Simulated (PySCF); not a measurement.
# F2GeH6N2, a solvent cluster as drawn: NMR shifts and interaction energy, part 3 of 4

PySCF 2.14.0. Atoms count from 0, parts from 1. The steps go on from the part before.

### 9 Counterpoise and decomposition: PBE0-D3(BJ)/def2-SVPD, 700 fs

The job: settings as JSON, then the geometry in Å.

```
{"job": {"kind": "inter", "xc": "PBE0", "basis": "def2-SVPD", "disp": "d3bj"}, "charge": 0, "multiplicity": 1, "parts": [{"atoms": "0-2", "charge": 0, "multiplicity": 1}, {"atoms": "3-6", "charge": 0, "multiplicity": 1}, {"atoms": "7-10", "charge": 0, "multiplicity": 1}]}
F     -1.479300    -0.538022    -0.019657
Ge     0.301232    -0.050258    -0.156546
F      0.662607    -1.380894    -1.347638
N      0.523515    -2.040207     1.598972
H     -0.189167    -2.381160     0.909275
H      0.799818    -2.848471     2.149720
H      0.059796    -1.419973     2.197836
N     -0.388051     1.230521    -1.727356
H      0.073859     0.925387    -2.550703
H     -1.361451     0.962591    -1.726519
H     -0.259734     2.219556    -1.618574
```

With the program's defaults for keys left out, this is: PBE0-D3(BJ)/def2-SVPD interaction energy, counterpoise and uncorrected, gas phase.

The log of the run:

```text
part 1, own basis, geometry of the cluster
coarse grid: 18016 points
cycle   1  E = -2275.7584635039  dE = -6.466e-01  |g| = 8.810e-01  |ddm| = 1.786e+00
cycle   2  E = -2275.0622215432  dE =  6.962e-01  |g| = 2.156e+00  |ddm| = 2.268e+00
cycle   3  E = -2275.9060139205  dE = -8.438e-01  |g| = 1.125e-01  |ddm| = 1.443e+00
cycle   4  E = -2275.9067193893  dE = -7.055e-04  |g| = 7.849e-02  |ddm| = 1.376e-01
cycle   5  E = -2275.9074562117  dE = -7.368e-04  |g| = 2.995e-02  |ddm| = 6.159e-02
cycle   6  E = -2275.9076091709  dE = -1.530e-04  |g| = 3.761e-03  |ddm| = 1.989e-02
cycle   7  E = -2275.9076125060  dE = -3.335e-06  |g| = 4.076e-04  |ddm| = 4.306e-03
final grid: 36248 points
cycle   8  E = -2275.9076074014  dE = -7.843e-08  |g| = 3.581e-04  |ddm| = 1.192e-03
cycle   9  E = -2275.9076073706  dE =  3.078e-08  |g| = 5.658e-04  |ddm| = 6.526e-04
cycle  10  E = -2275.9076074214  dE = -5.086e-08  |g| = 7.387e-05  |ddm| = 4.099e-04
cycle  11  E = -2275.9076074222  dE = -7.876e-10  |g| = 1.672e-05  |ddm| = 5.342e-05
converged SCF energy = -2275.9076074222

part 2, own basis, geometry of the cluster
coarse grid: 2928 points
cycle   1  E = -56.4216177062  dE = -9.713e-02  |g| = 3.462e-01  |ddm| = 1.803e+00
cycle   2  E = -56.3999217748  dE =  2.170e-02  |g| = 4.706e-01  |ddm| = 1.085e+00
cycle   3  E = -56.4493912402  dE = -4.947e-02  |g| = 1.540e-02  |ddm| = 5.316e-01
cycle   4  E = -56.4494425316  dE = -5.129e-05  |g| = 2.201e-03  |ddm| = 1.334e-02
cycle   5  E = -56.4494435320  dE = -1.000e-06  |g| = 3.070e-04  |ddm| = 4.564e-03
final grid: 27112 points
cycle   6  E = -56.4514053866  dE = -4.270e-06  |g| = 5.155e-03  |ddm| = 1.145e-02
cycle   7  E = -56.4514006356  dE =  4.751e-06  |g| = 7.012e-03  |ddm| = 1.277e-02
cycle   8  E = -56.4514111815  dE = -1.055e-05  |g| = 8.776e-05  |ddm| = 7.368e-03
cycle   9  E = -56.4514111834  dE = -1.926e-09  |g| = 2.321e-05  |ddm| = 1.327e-04
cycle  10  E = -56.4514111836  dE = -1.517e-10  |g| = 2.062e-06  |ddm| = 2.633e-05
converged SCF energy = -56.4514111836

part 3, own basis, geometry of the cluster
coarse grid: 2928 points
cycle   1  E = -56.4216588902  dE = -7.975e-02  |g| = 3.551e-01  |ddm| = 1.838e+00
cycle   2  E = -56.4003947675  dE =  2.126e-02  |g| = 4.752e-01  |ddm| = 1.076e+00
cycle   3  E = -56.4503123601  dE = -4.992e-02  |g| = 1.346e-02  |ddm| = 5.248e-01
cycle   4  E = -56.4503515766  dE = -3.922e-05  |g| = 2.312e-03  |ddm| = 1.353e-02
cycle   5  E = -56.4503526798  dE = -1.103e-06  |g| = 3.321e-04  |ddm| = 5.044e-03
final grid: 27112 points
cycle   6  E = -56.4522027772  dE = -4.307e-06  |g| = 5.179e-03  |ddm| = 1.404e-02
cycle   7  E = -56.4521984130  dE =  4.364e-06  |g| = 6.913e-03  |ddm| = 1.298e-02
cycle   8  E = -56.4522085736  dE = -1.016e-05  |g| = 6.988e-05  |ddm| = 7.074e-03
cycle   9  E = -56.4522085749  dE = -1.370e-09  |g| = 2.184e-05  |ddm| = 1.526e-04
cycle  10  E = -56.4522085751  dE = -1.272e-10  |g| = 1.300e-06  |ddm| = 2.475e-05
converged SCF energy = -56.4522085751

part 1, own basis, relaxed alone: E = -2275.9120038282 (as before)

part 2, own basis, relaxed alone: E = -56.4532890317 (as before)

part 3, own basis, relaxed alone: E = -56.4532890317 (as before)

cluster
final grid: 90464 points
cycle   1  E = -2388.8457461636  dE = -7.604e-02  |g| = 1.486e-01  |ddm| = 4.138e+00
cycle   2  E = -2388.8457852834  dE = -3.912e-05  |g| = 1.665e-01  |ddm| = 5.801e-01
cycle   3  E = -2388.8520449267  dE = -6.260e-03  |g| = 2.599e-02  |ddm| = 1.956e-01
cycle   4  E = -2388.8521800268  dE = -1.351e-04  |g| = 5.221e-03  |ddm| = 3.830e-02
cycle   5  E = -2388.8521836478  dE = -3.621e-06  |g| = 4.282e-03  |ddm| = 1.333e-02
cycle   6  E = -2388.8521868361  dE = -3.188e-06  |g| = 7.395e-04  |ddm| = 4.264e-03
cycle   7  E = -2388.8521869336  dE = -9.750e-08  |g| = 2.746e-04  |ddm| = 1.010e-03
cycle   8  E = -2388.8521869480  dE = -1.438e-08  |g| = 5.104e-05  |ddm| = 4.534e-04
cycle   9  E = -2388.8521869486  dE = -6.339e-10  |g| = 1.539e-05  |ddm| = 1.505e-04
converged SCF energy = -2388.8521869486

part 1 in the basis of the cluster
final grid: 90464 points
cycle   1  E = -2275.9095590251  dE = -1.947e-03  |g| = 2.769e-03  |ddm| = 1.484e+00
cycle   2  E = -2275.9095611966  dE = -2.171e-06  |g| = 2.036e-03  |ddm| = 6.255e-02
cycle   3  E = -2275.9095615762  dE = -3.797e-07  |g| = 1.475e-03  |ddm| = 4.857e-03
cycle   4  E = -2275.9095619375  dE = -3.613e-07  |g| = 1.559e-04  |ddm| = 1.681e-03
cycle   5  E = -2275.9095619415  dE = -3.943e-09  |g| = 5.455e-05  |ddm| = 2.386e-04
cycle   6  E = -2275.9095619418  dE = -3.356e-10  |g| = 1.797e-05  |ddm| = 5.994e-05
converged SCF energy = -2275.9095619418

part 2 in the basis of the cluster
final grid: 90464 points
cycle   1  E = -56.4527639205  dE = -1.355e-03  |g| = 3.621e-03  |ddm| = 1.515e+00
cycle   2  E = -56.4527719564  dE = -8.036e-06  |g| = 1.650e-03  |ddm| = 1.150e-01
cycle   3  E = -56.4527722093  dE = -2.529e-07  |g| = 1.407e-03  |ddm| = 1.029e-02
cycle   4  E = -56.4527726398  dE = -4.305e-07  |g| = 1.793e-05  |ddm| = 2.887e-03
cycle   5  E = -56.4527726400  dE = -1.812e-10  |g| = 6.851e-06  |ddm| = 1.616e-04
converged SCF energy = -56.4527726400

part 3 in the basis of the cluster
final grid: 90464 points
cycle   1  E = -56.4539904268  dE = -1.784e-03  |g| = 4.857e-03  |ddm| = 2.605e+00
cycle   2  E = -56.4540018059  dE = -1.138e-05  |g| = 3.058e-03  |ddm| = 3.116e-01
cycle   3  E = -56.4540033701  dE = -1.564e-06  |g| = 1.676e-03  |ddm| = 2.398e-02
cycle   4  E = -56.4540039829  dE = -6.129e-07  |g| = 1.891e-05  |ddm| = 1.089e-02
cycle   5  E = -56.4540039832  dE = -2.862e-10  |g| = 6.966e-06  |ddm| = 2.648e-04
converged SCF energy = -56.4540039832

Interaction energy (kcal/mol)
  counterpoise      -24.989
  uncorrected       -28.196
  dispersion part    -2.494
  deformation         4.618
  binding           -20.371

Decomposition of the uncorrected value (kcal/mol)
  electrostatic     -90.776
  Pauli             116.831
  orbital           -51.757
  dispersion         -2.494

Charge of each part in the cluster: -0.202 0.027 0.175
```

Wall time 29 s (1 thread of Intel Xeon Platinum 8488C, shared host); peak memory 0.6 GiB.

In short: -24.99 kcal/mol with counterpoise, basis-set superposition error 3.21.

### 10 Nuclear shieldings: 850 fs

The job: settings as JSON, then the geometry in Å.

```
{"job": {"kind": "nmr", "xc": "PBE0", "basis": "pcSseg-1", "pop": false}, "charge": 0, "multiplicity": 1, "parts": [{"atoms": "0-2", "charge": 0, "multiplicity": 1}, {"atoms": "3-6", "charge": 0, "multiplicity": 1}, {"atoms": "7-10", "charge": 0, "multiplicity": 1}]}
F     -1.276974    -0.692246     0.153378
Ge     0.508669    -0.297210    -0.215996
F      0.735222    -1.799091    -1.251418
N      0.841628    -1.924432     1.469666
H      1.592208    -2.390693     0.927182
H      1.271793    -1.539044     2.281853
H      0.221002    -2.656839     1.757610
N     -0.554875     0.944043    -2.113572
H     -0.529584     0.099413    -2.625441
H     -1.423854     1.048381    -1.710981
H     -0.429972     1.719287    -2.750720
```

Method: GIAO PBE0/pcSseg-1 NMR shielding, non-relativistic, gas phase.

The log of the run:

```text
coarse grid: 43088 points
cycle   1  E = -2388.8781887780  dE = -7.125e-01  |g| = 1.249e+00  |ddm| = 2.632e+00
cycle   2  E = -2388.4768076827  dE =  4.014e-01  |g| = 2.006e+00  |ddm| = 1.776e+00
cycle   3  E = -2389.0668670689  dE = -5.901e-01  |g| = 2.436e-01  |ddm| = 1.232e+00
cycle   4  E = -2389.0750619636  dE = -8.195e-03  |g| = 8.596e-02  |ddm| = 1.666e-01
cycle   5  E = -2389.0761285208  dE = -1.067e-03  |g| = 1.849e-02  |ddm| = 5.777e-02
cycle   6  E = -2389.0761946959  dE = -6.618e-05  |g| = 5.679e-03  |ddm| = 1.345e-02
cycle   7  E = -2389.0761987283  dE = -4.032e-06  |g| = 1.676e-03  |ddm| = 4.471e-03
final grid: 90464 points
cycle   8  E = -2389.0762174414  dE =  6.295e-07  |g| = 2.803e-03  |ddm| = 2.476e-03
cycle   9  E = -2389.0762151713  dE =  2.270e-06  |g| = 4.764e-03  |ddm| = 3.907e-03
cycle  10  E = -2389.0762186509  dE = -3.480e-06  |g| = 1.572e-04  |ddm| = 2.473e-03
cycle  11  E = -2389.0762186556  dE = -4.711e-09  |g| = 2.674e-05  |ddm| = 1.071e-04
cycle  12  E = -2389.0762186558  dE = -1.355e-10  |g| = 5.498e-06  |ddm| = 1.984e-05
converged SCF energy = -2389.0762186558

GIAO shielding tensors (ppm)
atom      isotropic    diamagn.    paramagn.     s11        s22        s33       span
  0 F      240.967     480.459    -239.492    148.629    196.304    377.969    229.340
  1 Ge    1547.235    2754.526   -1207.291   1287.457   1460.713   1893.535    606.078
  2 F      243.979     480.818    -236.839    141.683    214.982    375.272    233.588
  3 N      217.409     314.631     -97.222    197.185    217.609    237.432     40.246
  4 H       29.808      28.933       0.876     24.269     28.420     36.736     12.467
  5 H       31.037      30.380       0.658     25.850     26.591     40.670     14.820
  6 H       30.064      29.903       0.161     24.777     25.798     39.617     14.840
  7 N      237.318     314.754     -77.436    222.663    238.128    251.162     28.499
  8 H       31.301      30.879       0.423     24.672     30.348     38.884     14.212
  9 H       32.094      32.837      -0.743     24.770     30.512     41.001     16.232
 10 H       30.639      28.975       1.664     24.455     25.378     42.084     17.628
```

It took 12 s on 1 thread of Intel Xeon Platinum 8488C, shared host; peak memory 0.87 GiB.

In short: σ F0 241.0, F2 244.0, Ge1 1547, N3 217.4, H4 29.81, H6 30.06 ppm.

### 11 Counterpoise and decomposition: PBE0-D3(BJ)/def2-SVPD, 850 fs

The job: settings as JSON, then the geometry in Å.

```
{"job": {"kind": "inter", "xc": "PBE0", "basis": "def2-SVPD", "disp": "d3bj"}, "charge": 0, "multiplicity": 1, "parts": [{"atoms": "0-2", "charge": 0, "multiplicity": 1}, {"atoms": "3-6", "charge": 0, "multiplicity": 1}, {"atoms": "7-10", "charge": 0, "multiplicity": 1}]}
F     -1.276974    -0.692246     0.153378
Ge     0.508669    -0.297210    -0.215996
F      0.735222    -1.799091    -1.251418
N      0.841628    -1.924432     1.469666
H      1.592208    -2.390693     0.927182
H      1.271793    -1.539044     2.281853
H      0.221002    -2.656839     1.757610
N     -0.554875     0.944043    -2.113572
H     -0.529584     0.099413    -2.625441
H     -1.423854     1.048381    -1.710981
H     -0.429972     1.719287    -2.750720
```

Method: PBE0-D3(BJ)/def2-SVPD interaction energy, counterpoise and uncorrected, gas phase.

The log of the run:

```text
part 1, own basis, geometry of the cluster
coarse grid: 18016 points
cycle   1  E = -2275.7527577889  dE = -6.613e-01  |g| = 8.886e-01  |ddm| = 1.761e+00
cycle   2  E = -2274.9892016938  dE =  7.636e-01  |g| = 2.235e+00  |ddm| = 2.314e+00
cycle   3  E = -2275.9042582362  dE = -9.151e-01  |g| = 1.154e-01  |ddm| = 1.488e+00
cycle   4  E = -2275.9049279062  dE = -6.697e-04  |g| = 8.310e-02  |ddm| = 1.417e-01
cycle   5  E = -2275.9057611499  dE = -8.332e-04  |g| = 3.168e-02  |ddm| = 6.466e-02
cycle   6  E = -2275.9059331929  dE = -1.720e-04  |g| = 4.224e-03  |ddm| = 2.096e-02
cycle   7  E = -2275.9059374251  dE = -4.232e-06  |g| = 4.257e-04  |ddm| = 4.955e-03
final grid: 36248 points
cycle   8  E = -2275.9059027893  dE = -6.651e-08  |g| = 5.271e-04  |ddm| = 1.435e-03
cycle   9  E = -2275.9059026912  dE =  9.811e-08  |g| = 9.298e-04  |ddm| = 9.810e-04
cycle  10  E = -2275.9059028362  dE = -1.449e-07  |g| = 6.916e-05  |ddm| = 6.263e-04
cycle  11  E = -2275.9059028368  dE = -6.044e-10  |g| = 1.893e-05  |ddm| = 5.451e-05
converged SCF energy = -2275.9059028368

part 2, own basis, geometry of the cluster
coarse grid: 2928 points
cycle   1  E = -56.4228670589  dE = -9.363e-02  |g| = 3.470e-01  |ddm| = 1.807e+00
cycle   2  E = -56.4014490356  dE =  2.142e-02  |g| = 4.699e-01  |ddm| = 1.089e+00
cycle   3  E = -56.4506704368  dE = -4.922e-02  |g| = 1.521e-02  |ddm| = 5.324e-01
cycle   4  E = -56.4507203925  dE = -4.996e-05  |g| = 2.173e-03  |ddm| = 1.325e-02
cycle   5  E = -56.4507213672  dE = -9.747e-07  |g| = 3.059e-04  |ddm| = 4.605e-03
final grid: 27112 points
cycle   6  E = -56.4525942986  dE = -3.943e-06  |g| = 5.188e-03  |ddm| = 1.130e-02
cycle   7  E = -56.4525895754  dE =  4.723e-06  |g| = 7.024e-03  |ddm| = 1.309e-02
cycle   8  E = -56.4526001420  dE = -1.057e-05  |g| = 8.152e-05  |ddm| = 7.382e-03
cycle   9  E = -56.4526001437  dE = -1.675e-09  |g| = 2.146e-05  |ddm| = 1.563e-04
cycle  10  E = -56.4526001438  dE = -1.260e-10  |g| = 1.784e-06  |ddm| = 2.344e-05
converged SCF energy = -56.4526001438

part 3, own basis, geometry of the cluster
coarse grid: 2928 points
cycle   1  E = -56.4176631170  dE = -4.877e-02  |g| = 3.644e-01  |ddm| = 1.880e+00
cycle   2  E = -56.3965258881  dE =  2.114e-02  |g| = 4.822e-01  |ddm| = 1.130e+00
cycle   3  E = -56.4477307317  dE = -5.120e-02  |g| = 1.337e-02  |ddm| = 5.560e-01
cycle   4  E = -56.4477691054  dE = -3.837e-05  |g| = 2.226e-03  |ddm| = 1.317e-02
cycle   5  E = -56.4477701172  dE = -1.012e-06  |g| = 3.233e-04  |ddm| = 4.798e-03
final grid: 27112 points
cycle   6  E = -56.4502598853  dE = -4.423e-06  |g| = 4.824e-03  |ddm| = 1.258e-02
cycle   7  E = -56.4502563923  dE =  3.493e-06  |g| = 6.318e-03  |ddm| = 1.253e-02
cycle   8  E = -56.4502648368  dE = -8.445e-06  |g| = 6.618e-05  |ddm| = 6.726e-03
cycle   9  E = -56.4502648380  dE = -1.151e-09  |g| = 1.928e-05  |ddm| = 1.650e-04
cycle  10  E = -56.4502648381  dE = -9.636e-11  |g| = 1.689e-06  |ddm| = 2.475e-05
converged SCF energy = -56.4502648381

part 1, own basis, relaxed alone: E = -2275.9120038282 (as before)

part 2, own basis, relaxed alone: E = -56.4532890317 (as before)

part 3, own basis, relaxed alone: E = -56.4532890317 (as before)

cluster
final grid: 90464 points
cycle   1  E = -2388.8505594281  dE = -5.943e-02  |g| = 1.151e-01  |ddm| = 3.570e+00
cycle   2  E = -2388.8511611946  dE = -6.018e-04  |g| = 1.208e-01  |ddm| = 4.415e-01
cycle   3  E = -2388.8543551852  dE = -3.194e-03  |g| = 2.474e-02  |ddm| = 1.256e-01
cycle   4  E = -2388.8544674830  dE = -1.123e-04  |g| = 6.662e-03  |ddm| = 2.667e-02
cycle   5  E = -2388.8544726001  dE = -5.117e-06  |g| = 4.611e-03  |ddm| = 1.058e-02
cycle   6  E = -2388.8544765269  dE = -3.927e-06  |g| = 3.950e-04  |ddm| = 5.128e-03
cycle   7  E = -2388.8544765547  dE = -2.776e-08  |g| = 1.661e-04  |ddm| = 7.483e-04
cycle   8  E = -2388.8544765599  dE = -5.228e-09  |g| = 4.689e-05  |ddm| = 2.296e-04
cycle   9  E = -2388.8544765603  dE = -4.015e-10  |g| = 1.642e-05  |ddm| = 1.127e-04
converged SCF energy = -2388.8544765603

part 1 in the basis of the cluster
final grid: 90464 points
cycle   1  E = -2275.9076454138  dE = -1.740e-03  |g| = 2.588e-03  |ddm| = 1.348e+00
cycle   2  E = -2275.9076473225  dE = -1.909e-06  |g| = 2.098e-03  |ddm| = 5.605e-02
cycle   3  E = -2275.9076477979  dE = -4.753e-07  |g| = 1.363e-03  |ddm| = 4.139e-03
cycle   4  E = -2275.9076481093  dE = -3.115e-07  |g| = 1.361e-04  |ddm| = 1.661e-03
cycle   5  E = -2275.9076481122  dE = -2.925e-09  |g| = 5.310e-05  |ddm| = 2.215e-04
cycle   6  E = -2275.9076481126  dE = -3.351e-10  |g| = 1.775e-05  |ddm| = 5.270e-05
converged SCF energy = -2275.9076481126

part 2 in the basis of the cluster
final grid: 90464 points
cycle   1  E = -56.4542421811  dE = -1.644e-03  |g| = 4.391e-03  |ddm| = 1.893e+00
cycle   2  E = -56.4542520197  dE = -9.839e-06  |g| = 2.585e-03  |ddm| = 1.674e-01
cycle   3  E = -56.4542530369  dE = -1.017e-06  |g| = 1.606e-03  |ddm| = 1.160e-02
cycle   4  E = -56.4542536001  dE = -5.632e-07  |g| = 2.780e-05  |ddm| = 5.573e-03
cycle   5  E = -56.4542536004  dE = -3.288e-10  |g| = 1.041e-05  |ddm| = 1.188e-04
converged SCF energy = -56.4542536004

part 3 in the basis of the cluster
final grid: 90464 points
cycle   1  E = -56.4517954047  dE = -1.531e-03  |g| = 4.168e-03  |ddm| = 2.027e+00
cycle   2  E = -56.4518052695  dE = -9.865e-06  |g| = 2.281e-03  |ddm| = 1.915e-01
cycle   3  E = -56.4518060327  dE = -7.632e-07  |g| = 1.499e-03  |ddm| = 1.551e-02
cycle   4  E = -56.4518065185  dE = -4.857e-07  |g| = 1.986e-05  |ddm| = 5.945e-03
cycle   5  E = -56.4518065187  dE = -2.326e-10  |g| = 8.832e-06  |ddm| = 1.314e-04
converged SCF energy = -56.4518065187

Interaction energy (kcal/mol)
  counterpoise      -28.047
  uncorrected       -31.147
  dispersion part    -2.464
  deformation         6.162
  binding           -21.885

Decomposition of the uncorrected value (kcal/mol)
  electrostatic     -67.252
  Pauli              78.320
  orbital           -39.750
  dispersion         -2.464

Charge of each part in the cluster: -0.186 0.099 0.087
```

It took 27 s on 1 thread of Intel Xeon Platinum 8488C, shared host; peak memory 0.58 GiB.

Counterpoise interaction energy: -28.05 kcal/mol.

### 12 Shielding tensors: 1000 fs

The job: settings as JSON, then the geometry in Å.

```
{"job": {"kind": "nmr", "xc": "PBE0", "basis": "pcSseg-1", "pop": false}, "charge": 0, "multiplicity": 1, "parts": [{"atoms": "0-2", "charge": 0, "multiplicity": 1}, {"atoms": "3-6", "charge": 0, "multiplicity": 1}, {"atoms": "7-10", "charge": 0, "multiplicity": 1}]}
F     -1.255025    -0.393780     0.477658
Ge     0.403958     0.013545    -0.301184
F      0.806639    -1.577007    -1.168503
N      0.925272    -1.841129     1.543044
H      1.732161    -2.302741     1.159145
H      0.993025    -1.993258     2.568209
H      0.137033    -2.341512     1.219004
N     -0.698778     0.450811    -2.131369
H     -1.149887    -0.386755    -2.468674
H     -1.333453     1.179690    -2.032952
H      0.035546     0.604391    -2.828801
```

Level: GIAO PBE0/pcSseg-1 NMR shielding, non-relativistic, gas phase.

The log of the run:

```text
coarse grid: 43088 points
cycle   1  E = -2388.8793524478  dE = -7.213e-01  |g| = 1.249e+00  |ddm| = 2.623e+00
cycle   2  E = -2388.4735383991  dE =  4.058e-01  |g| = 2.015e+00  |ddm| = 1.822e+00
cycle   3  E = -2389.0701258176  dE = -5.966e-01  |g| = 2.457e-01  |ddm| = 1.249e+00
cycle   4  E = -2389.0783120314  dE = -8.186e-03  |g| = 8.687e-02  |ddm| = 1.633e-01
cycle   5  E = -2389.0793832745  dE = -1.071e-03  |g| = 2.076e-02  |ddm| = 5.889e-02
cycle   6  E = -2389.0794630735  dE = -7.980e-05  |g| = 6.482e-03  |ddm| = 1.502e-02
cycle   7  E = -2389.0794684453  dE = -5.372e-06  |g| = 1.830e-03  |ddm| = 4.967e-03
final grid: 90464 points
cycle   8  E = -2389.0794753526  dE =  6.508e-07  |g| = 2.930e-03  |ddm| = 2.615e-03
cycle   9  E = -2389.0794730245  dE =  2.328e-06  |g| = 4.854e-03  |ddm| = 4.029e-03
cycle  10  E = -2389.0794767159  dE = -3.691e-06  |g| = 2.123e-04  |ddm| = 2.511e-03
cycle  11  E = -2389.0794767243  dE = -8.445e-09  |g| = 3.255e-05  |ddm| = 1.375e-04
cycle  12  E = -2389.0794767245  dE = -1.933e-10  |g| = 6.854e-06  |ddm| = 2.230e-05
converged SCF energy = -2389.0794767245

GIAO shielding tensors (ppm)
atom      isotropic    diamagn.    paramagn.     s11        s22        s33       span
  0 F      246.111     480.223    -234.112    132.365    226.843    379.124    246.759
  1 Ge    1545.180    2754.084   -1208.903   1274.737   1489.315   1871.489    596.752
  2 F      254.718     481.717    -226.999    164.183    227.793    372.180    207.997
  3 N      232.634     311.850     -79.216    217.101    232.202    248.599     31.498
  4 H       31.225      30.237       0.988     24.621     29.042     40.013     15.392
  5 H       30.217      28.102       2.115     24.199     25.250     41.203     17.003
  6 H       31.308      31.669      -0.361     25.736     29.964     38.225     12.489
  7 N      210.619     319.490    -108.871    193.438    205.853    232.567     39.129
  8 H       29.447      30.537      -1.090     24.543     26.419     37.378     12.836
  9 H       30.781      31.823      -1.041     25.067     26.765     40.512     15.445
 10 H       29.771      29.402       0.368     24.820     26.272     38.221     13.402
```

Run time: 12 s. Hardware: 1 thread of Intel Xeon Platinum 8488C, shared host; peak memory 0.88 GiB.

In short: σ F0 246.1, F2 254.7, Ge1 1545, N7 210.6, H8 29.45, H10 29.77 ppm.

(Part 3 of 4 ends here.)
